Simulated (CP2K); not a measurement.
# CH2BrN (SMILES [H]/N=C/Br): GFN2-xTB

Aim: the vertical electron affinity of CH2BrN at GFN2-xTB, from 2 runs. 

The results are computed with CP2K 2026.2.

2 further runs of the same task are left out: 2 set aside as unsound or not needed.

### Step 1. Starting point

The species is CH2BrN (5 atoms), meant as a singlet with charge 0. As SMILES, `[H]/N=C/Br`. Geometry: relaxed at PBE0-D4/def2-TZVP.

Bond lengths: N1–C2 1.245 Å, C2–Br3 1.897 Å, N1–H4 1.020 Å, C2–H5 1.090 Å. Angles: N1–C2–Br3 120.9°, N1–C2–H5 128.5°, Br3–C2–H5 110.6°, C2–N1–H4 110.9°.

### Step 2. Energy and forces at GFN2-xTB

qs.inp

```
&GLOBAL
 PROJECT_NAME qs
 RUN_TYPE ENERGY_FORCE
 PRINT_LEVEL MEDIUM
&END GLOBAL

&FORCE_EVAL
 METHOD Quickstep
 &DFT
  &QS
   METHOD XTB
   EPS_DEFAULT 1.0E-10
   &XTB
    GFN_TYPE TBLITE
    &TBLITE
     METHOD GFN2
    &END TBLITE
    CHECK_ATOMIC_CHARGES F
   &END XTB
  &END QS
  &POISSON
   PERIODIC NONE
   POISSON_SOLVER ANALYTIC
  &END POISSON
  &SCF
   SCF_GUESS ATOMIC
   EPS_SCF 1.0E-07
   MAX_SCF 150
   ADDED_MOS 4
   &DIAGONALIZATION
    ALGORITHM STANDARD
   &END DIAGONALIZATION
   &MIXING
    METHOD DIRECT_P_MIXING
    ALPHA 0.4
   &END MIXING
   &SMEAR ON
    METHOD FERMI_DIRAC
    ELECTRONIC_TEMPERATURE [K] 300
   &END SMEAR
  &END SCF
  &PRINT
   &MOMENTS
    PERIODIC F
    REFERENCE COM
    MAX_MOMENT 1
   &END MOMENTS
   &MO ON
    ENERGIES T
    OCCUPATION_NUMBERS T
    NDIGITS 6
    &EACH
     QS_SCF 0
    &END EACH
    ADD_LAST NUMERIC
   &END MO
   &HIRSHFELD OFF
   &END HIRSHFELD
  &END PRINT
 &END DFT
 &SUBSYS
  &CELL
   ABC 13.3 11.1 12
   PERIODIC NONE
  &END CELL
  &COORD
   N     -0.868900    -0.440900     0.229800
   C      0.237100     0.068700    -0.028700
   Br     1.728200    -0.210000     1.110000
   H     -1.558600    -0.193300    -0.479500
   H      0.512000     0.701900    -0.872800
  &END COORD
  &TOPOLOGY
   &CENTER_COORDINATES
   &END CENTER_COORDINATES
  &END TOPOLOGY
 &END SUBSYS
 &PRINT
  &FORCES ON
  &END FORCES
 &END PRINT
&END FORCE_EVAL
```

Started as:

```bash
$ OMP_NUM_THREADS=1 cp2k.psmp -i qs.inp -o qs.out
```

Standard output:

```text
CP2K| version string:                                       CP2K version 2026.2
 CP2K| Input file name                                                    qs.inp

 GLOBAL| Basis set file name                                           BASIS_SET
 GLOBAL| Potential file name                                           POTENTIAL
 GLOBAL| Coordinate file name                                      __STD_INPUT__
 GLOBAL| Method name                                                        CP2K
 GLOBAL| Project name                                                         qs
 GLOBAL| Run type                                                   ENERGY_FORCE
 GLOBAL| FFT library                                                       FFTW3
 GLOBAL| Diagonalization library                                       ScaLAPACK
 GLOBAL| Global print level                                               MEDIUM
 GLOBAL| Total number of message passing processes                             1
 GLOBAL| Number of threads for this process                                    1
 GLOBAL| CPU model name                          AMD EPYC 7R43 64-Core Processor

 CELL| Volume [angstrom^3]:                                          1771.560000
 CELL| Vector a [angstrom]:      13.300     0.000     0.000   |a| =    13.300000
 CELL| Vector b [angstrom]:       0.000    11.100     0.000   |b| =    11.100000
 CELL| Vector c [angstrom]:       0.000     0.000    12.000   |c| =    12.000000
 CELL| Angle (b,c), alpha [degree]:                                    90.000000
 CELL| Angle (a,c), beta  [degree]:                                    90.000000
 CELL| Angle (a,b), gamma [degree]:                                    90.000000
 CELL| Numerically orthorhombic:                                             YES
 CELL| Periodicity                                                          NONE

 GENERATE|  Preliminary Number of Bonds generated:                             0
 GENERATE|  Achieved consistency in connectivity generation.

                  #####   #####        #     #   #     #       #
                 #     # #     #      #    ##### #     #   # #####  ####
                 #     # #           #       #   ###   #       #   #    #
                 #     #  #####     #        #   #  #  #   #   #   ######
                 #   # #       #   #         #   #   # #   #   #   #
                 #    #  #     #  #          #   #  #  # # #   #    #   #
                  #### #  #####  #           #   ###   ##  #   #     ###

                                   GFN2-xTB
                                 Version 0.0
                            Johann V. Pototschnig

 xTB| Parameter file                                             xTB1_parameters
 xTB| Basis expansion STO-NG                                                   6
 xTB| Basis expansion STO-NG for Hydrogen                                      4
 xTB| Repulsive pair potential accuracy                               0.1000E-09
 xTB| Repulsive enhancement factor                                      0.000000
 xTB| Halogen interaction potential                                            T
 xTB| Halogen interaction potential cutoff radius                         20.000
 xTB| Nonbonded interactions                                                   F
 xTB| vdW potential type:                                              DFTD3(BJ)
 xTB| D3 Dispersion: Parameter                                         dftd3.dat
 xTB| Huckel constants ks kp kd                        1.850     2.250     2.000
 xTB| Huckel constants ksp k2sh                                  2.080     2.850
 xTB| Mataga-Nishimoto exponent                                            2.000
 xTB| Repulsion potential exponent                                         1.500
 xTB| Coordination number scaling kcn(s) kcn(p) kc     0.006    -0.003    -0.005
 xTB| Electronegativity scaling                                           -0.007
 xTB| Halogen potential scaling kxr kx2                          1.300     0.440
 xTB| SCC mixer:                                                       AUTO
 xTB| tblite accuracy:                                                 1.000E+00
 xTB| tblite SCC mixer damping:                                            0.400
 xTB| tblite SCC mixer iterations:                                           250
 xTB| tblite SCC mixer memory:                                               250
 xTB| tblite SCC mixer solver:                                         GVD
 xTB| tblite SCC mixer omega0:                                         1.000E-02
 xTB| tblite SCC mixer min weight:                                     1.000E+00
 xTB| tblite SCC mixer max weight:                                     1.000E+05
 xTB| tblite SCC mixer weight factor:                                  1.000E-02

 ATOMIC KIND INFORMATION

  1. Atomic kind: N                                     Number of atoms:       1

     Orbital Basis Set                                                 N _STO-4G

       Number of orbital shell sets:                                           2
       Number of orbital shells:                                               2
       Number of primitive Cartesian functions:                                8
       Number of Cartesian basis functions:                                    4
       Number of spherical basis functions:                                    4
       Norm type:                                                              3

     AE Potential information for                                       Nitrogen
       Gaussian exponent of the core charge distribution:               3.555556
       Electronic configuration (s p d ...):                       2   3   0   0

  2. Atomic kind: C                                     Number of atoms:       1

     Orbital Basis Set                                                 C _STO-4G

       Number of orbital shell sets:                                           2
       Number of orbital shells:                                               2
       Number of primitive Cartesian functions:                                8
       Number of Cartesian basis functions:                                    4
       Number of spherical basis functions:                                    4
       Norm type:                                                              3

     AE Potential information for                                         Carbon
       Gaussian exponent of the core charge distribution:               3.373250
       Electronic configuration (s p d ...):                       2   2   0   0

  3. Atomic kind: Br                                    Number of atoms:       1

     Orbital Basis Set                                                 Br_STO-4G

       Number of orbital shell sets:                                           3
       Number of orbital shells:                                               3
       Number of primitive Cartesian functions:                               11
       Number of Cartesian basis functions:                                   10
       Number of spherical basis functions:                                    9
       Norm type:                                                              3

     AE Potential information for                                        Bromine
       Gaussian exponent of the core charge distribution:               1.538935
       Electronic configuration (s p d ...):                       2   5   0   0

  4. Atomic kind: H                                     Number of atoms:       2

     Orbital Basis Set                                                 H _STO-3G

       Number of orbital shell sets:                                           1
       Number of orbital shells:                                               1
       Number of primitive Cartesian functions:                                3
       Number of Cartesian basis functions:                                    1
       Number of spherical basis functions:                                    1
       Norm type:                                                              3

     AE Potential information for                                       Hydrogen
       Gaussian exponent of the core charge distribution:              12.500000
       Electronic configuration (s p d ...):                       1   0   0   0

 MOLECULE KIND INFORMATION

 All atoms are their own molecule, skipping detailed information

 TOTAL NUMBERS AND MAXIMUM NUMBERS

  Total number of            - Atomic kinds:                                   4
                             - Atoms:                                          5
                             - Shell sets:                                     9
                             - Shells:                                         9
                             - Primitive Cartesian functions:                 33
                             - Cartesian basis functions:                     20
                             - Spherical basis functions:                     19

  Maximum angular momentum of the orbital basis functions:                     2

 MODULE QUICKSTEP: ATOMIC COORDINATES IN ANGSTROM

   Atom Kind Element         X             Y             Z       Z(eff)     Mass
      1    1 N     7      5.696300      4.978600      6.111200   5.0000  14.0067
      2    2 C     6      6.802300      5.488200      5.852700   4.0000  12.0107
      3    3 Br   35      8.293400      5.209500      6.991400   7.0000  79.9040
      4    4 H     1      5.006600      5.226200      5.401900   1.0000   1.0079
      5    4 H     1      7.077200      6.121400      5.008600   1.0000   1.0079

 SCF PARAMETERS         Density guess:                                    ATOMIC
                        --------------------------------------------------------
                        max_scf:                                             150
                        max_scf_history:                                       0
                        max_diis:                                              4
                        --------------------------------------------------------
                        eps_scf:                                        1.00E-07
                        eps_scf_history:                                0.00E+00
                        eps_diis:                                       1.00E-01
                        eps_eigval:                                     1.00E-05
                        --------------------------------------------------------
                        level_shift [a.u.]:                             0.000000
                        added MOs                                        10    0
                        --------------------------------------------------------
                        Mixing method:                           DIRECT_P_MIXING
                        --------------------------------------------------------
                        Smear method:                                FERMI_DIRAC
                        Electronic temperature [K]:                        300.0
                        Electronic temperature [a.u.]:                  9.50E-04
                        Accuracy threshold:                             1.00E-10
                        --------------------------------------------------------
                        No outer SCF

 PW_GRID| Information for grid number                                          1
 PW_GRID| Cutoff [a.u.]                                                      1.0
 PW_GRID| spherical cutoff:                                                   NO
 PW_GRID|   Bounds   1             -6       5                Points:          12
 PW_GRID|   Bounds   2             -4       4                Points:           9
 PW_GRID|   Bounds   3             -6       5                Points:          12
 PW_GRID| Volume element (a.u.^3)   9.225         Volume (a.u.^3)     11955.0796
 PW_GRID| Grid span                                                    FULLSPACE

 POISSON| Solver                                                        ANALYTIC
 POISSON| Periodicity                                                       NONE

 Extrapolation method: initial_guess

 Number of electrons:                                                         18
 Number of occupied orbitals:                                                  9
 Number of molecular orbitals:                                                19

 Number of orbital functions:                                                 19
 Number of independent orbital functions:                                     19

 SCF WAVEFUNCTION OPTIMIZATION

  Step     Update method      Time    Convergence         Total energy    Change
  ------------------------------------------------------------------------------
     1 TBLite/Diag 0.40E+00    0.0     0.97876605        -9.2979506487 -9.30E+00
     2 TBLite/Diag 0.40E+00    0.0     1.14250196        -9.7850742523 -4.87E-01
     3 TBLite/Diag 0.40E+00    0.0     0.34623784       -10.1147710413 -3.30E-01
     4 TBLite/Diag 0.40E+00    0.0     0.02092608       -10.1165998358 -1.83E-03
     5 TBLite/Diag 0.40E+00    0.0     0.03052868       -10.1181064775 -1.51E-03
     6 TBLite/Diag 0.40E+00    0.0     0.00625357       -10.1181371003 -3.06E-05
     7 TBLite/Diag 0.40E+00    0.0     0.00795952       -10.1181468289 -9.73E-06
     8 TBLite/Diag 0.40E+00    0.0     0.00306093       -10.1181724909 -2.57E-05
     9 TBLite/Diag 0.40E+00    0.0     0.00078816       -10.1181761163 -3.63E-06
    10 TBLite/Diag 0.40E+00    0.0     0.00113991       -10.1181780908 -1.97E-06
    11 TBLite/Diag 0.40E+00    0.0     0.00023560       -10.1181779658  1.25E-07
    12 TBLite/Diag 0.40E+00    0.0     0.00037201       -10.1181781651 -1.99E-07
    13 TBLite/Diag 0.40E+00    0.0     0.00003199       -10.1181781651  7.16E-11
    14 TBLite/Diag 0.40E+00    0.0     0.00002620       -10.1181781662 -1.10E-09
    15 TBLite/Diag 0.40E+00    0.0     0.00000763       -10.1181781662 -4.61E-11
    16 TBLite/Diag 0.40E+00    0.0     0.00000088       -10.1181781662 -1.36E-12
    17 TBLite/Diag 0.40E+00    0.0     0.00000028       -10.1181781662 -7.46E-14
    18 TBLite/Diag 0.40E+00    0.0     0.00000003       -10.1181781662  3.55E-15

  *** SCF run converged in    18 steps ***

  Core Hamiltonian energy:                                    -10.22828135246257
  Repulsive potential energy:                                   0.09138210248147
  Electrostatic energy:                                         0.02083484975643
  Self-consistent dispersion energy:                           -0.00211379085423
  Non-self consistent dispersion energy:                        0.00000002485666
  Correction for halogen bonding:                               0.00000000000000
  Electronic entropic energy:                                  -0.00000000000000
  Fermi energy:                                                -0.31914662415665

  Total energy:                                               -10.11817816622224
  Total energy (extrapolated to T->0):                        -10.11817816622224

 MULLIKEN POPULATION ANALYSIS

  # Atom   Element   Kind        Atomic population                    Net charge
       1     N          1                 5.271139                     -0.271139
       2     C          2                 3.837730                      0.162270
       3     Br         3                 7.106859                     -0.106859
       4     H          4                 0.826555                      0.173445
       5     H          4                 0.957716                      0.042284
 # Total charge                          18.000000                     -0.000000

 TB_DIPOLE| Dipole type                                             non-periodic
 TB_DIPOLE| Ref. Point [Bohr]      14.64237337       9.86289744      12.69350130
 TB_DIPOLE| Moment [a.u.]          -0.30101099       0.28211039      -0.57759741
 TB_DIPOLE| Moment [Debye]         -0.76509355       0.71705303      -1.46810605
 TB_DIPOLE| Derivative [a.u.]       0.00000000       0.00000000       0.00000000

 MO| EIGENVALUES AND OCCUPATION NUMBERS
 MO|
 MO|  Index      Eigenvalue [a.u.]        Eigenvalue [eV]             Occupation
 MO|      1              -0.853583             -23.227180               2.000000
 MO|      2              -0.684833             -18.635247               2.000000
 MO|      3              -0.599086             -16.301970               2.000000
 MO|      4              -0.577073             -15.702954               2.000000
 MO|      5              -0.524947             -14.284531               2.000000
 MO|      6              -0.511091             -13.907481               2.000000
 MO|      7              -0.434645             -11.827286               2.000000
 MO|      8              -0.434311             -11.818212               2.000000
 MO|      9              -0.423028             -11.511188               2.000000
 MO|     10              -0.286221              -7.788458               0.000000
 MO|     11              -0.218549              -5.947017               0.000000
 MO|     12               0.013202               0.359242               0.000000
 MO|     13               0.023250               0.632657               0.000000
 MO|     14               0.024109               0.656039               0.000000
 MO|     15               0.058317               1.586875               0.000000
 MO|     16               0.087646               2.384957               0.000000
 MO|     17               0.187141               5.092364               0.000000
 MO|     18               0.442328              12.036355               0.000000
 MO|     19               0.566613              15.418316               0.000000
 MO| Sum:                                                              18.000000
 MO| E(Fermi):           -0.319147 a.u.         -8.684421 eV
 MO| Band gap:            0.136808 a.u.          3.722729 eV

 ENERGY| Total FORCE_EVAL ( QS ) energy [hartree]            -10.118178166222236

 FORCES| Atomic forces [hartree/bohr]
 FORCES|   Atom     x               y               z               |f|
 FORCES|      1  1.20886216E-03  5.16229662E-03 -7.37339829E-03   9.08172101E-03
 FORCES|      2  6.37940309E-03 -4.16329702E-04  3.69037986E-03   7.38166768E-03
 FORCES|      3 -3.44134023E-03 -6.10040498E-04 -7.03123513E-04   3.56501819E-03
 FORCES|      4 -4.71182772E-03 -4.68045893E-03  4.96049800E-03   8.28942438E-03
 FORCES|      5  5.64902700E-04  5.44532503E-04 -5.74356061E-04   9.72376260E-04
 FORCES| Sum    -1.56233533E-16  1.00830802E-17  2.47198095E-17
 FORCES| Total atomic force                                       1.58498121E-16

 MEMORY| Estimated peak process memory [MiB]                                 189

 -------------------------------------------------------------------------------
 ----                             MULTIGRID INFO                            ----
 -------------------------------------------------------------------------------
 total grid count     :           930              cutoff [a.u.]            1.00

 -------------------------------------------------------------------------------
 -                                                                             -
 -                                T I M I N G                                  -
 -                                                                             -
 -------------------------------------------------------------------------------
 SUBROUTINE                       CALLS  ASD         SELF TIME        TOTAL TIME
                                MAXIMUM       AVERAGE  MAXIMUM  AVERAGE  MAXIMUM
 CP2K                                 1  1.0    0.004    0.004    0.043    0.043
 qs_forces                            1  2.0    0.000    0.000    0.034    0.034
 qs_energies                          1  3.0    0.000    0.000    0.033    0.033
 scf_env_do_scf                       1  4.0    0.000    0.000    0.029    0.029
 scf_env_do_scf_inner_loop           18  5.0    0.002    0.002    0.029    0.029
 qs_scf_new_mos                      18  6.0    0.000    0.000    0.023    0.023
 cp_dbcsr_plus_fm_fm_t               20  7.9    0.000    0.000    0.013    0.013
 calculate_dm_sparse                 19  7.0    0.000    0.000    0.013    0.013
 dbcsr_multiply_generic              20  8.9    0.001    0.001    0.010    0.010
 make_m2s                            40  9.9    0.000    0.000    0.006    0.006
 copy_dbcsr_to_fm                    37  7.4    0.000    0.000    0.005    0.005
 dbcsr_complete_redistribute         77  9.2    0.002    0.002    0.005    0.005
 qs_diis_b_step                      17  7.0    0.000    0.000    0.004    0.004
 qs_init_subsys                       1  2.0    0.001    0.001    0.004    0.004
 eigensolver                         19  7.0    0.001    0.001    0.004    0.004
 -------------------------------------------------------------------------------

 -------------------------------------------------------------------------------
```

Wall time 1 s (1 thread of AMD EPYC 7R43 (Zen 3), shared host); peak memory 0.18 GiB.

(Part 1 of 2 ends here.)
